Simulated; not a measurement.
# Sc3Nb: the cost of one run

Computed with an electronic-structure code (DFT PBE, scalar-relativistic, plane waves, PAW, unless a step's input says otherwise).

### Step 1. The system as given

Symmetry: I4/mmm, No. 139, tetragonal system. The conventional cell has a = 4.459 Å, b = 4.459 Å, c = 8.910 Å, α = 90.00°, β = 90.00°, γ = 90.00°. Around Sc (site symmetry -4m2) lie 8 Sc at 3.15 Å and 4 Nb at 3.15 Å. Around Sc (site symmetry 4/mmm) lie 8 Sc at 3.15 Å and 4 Nb at 3.15 Å. Nb (site symmetry 4/mmm) is surrounded by 12 Sc at 3.15 Å.

As a file:

```
CELL_PARAMETERS angstrom
-2.22954 2.22954 4.45505
2.22954 -2.22954 4.45505
2.22954 2.22954 -4.45505
ATOMIC_POSITIONS crystal
Sc 0.75000 0.25000 0.50000
Sc 0.25000 0.75000 0.50000
Sc 0.50000 0.50000 0.00000
Nb 0.00000 0.00000 0.00000
```

The structure comes from the Materials Project (structure only).

### Step 2. A change within the space group

Against the listed cell: strain xx, yy, zz, yz, xz, xy = -5.0, -5.0, +4.0, +0.0, +0.0, +0.0 %.

input.yaml

```yaml
crystal:
  lattice:
    - [-2.1189529152, 2.1189529152, 4.6350371412]
    - [2.1189529152, -2.1189529152, 4.6350371412]
    - [2.1189529152, 2.1189529152, -4.6350371412]
  atoms:
    - { symbol: Sc, position: [0.75, 0.25, 0.5] }
    - { symbol: Sc, position: [0.25, 0.75, 0.5] }
    - { symbol: Sc, position: [0.5, 0.5, 0.0] }
    - { symbol: Nb, position: [0.0, 0.0, 0.0] }
basis:
  ecutwfc: 420
kpoints:
  mp_grid: { grid: [14, 14, 14] }
hamiltonian:
  xc: pbe
scf:
  occupations: { method: gaussian, width: 0.1 }
output:
  forces: true
  stress: true
  eigenvalues: true
```

Launch:

```bash
> dft run input.yaml --threads 1 --pin off --max-ram 1331MiB --backend cpu --events-out ev --progress --plain --runs-dir out
```

What time and memory should one allow on 1 thread of an x86-64 CPU, shared host?

About 14 s, with a peak of 0.71 GiB.
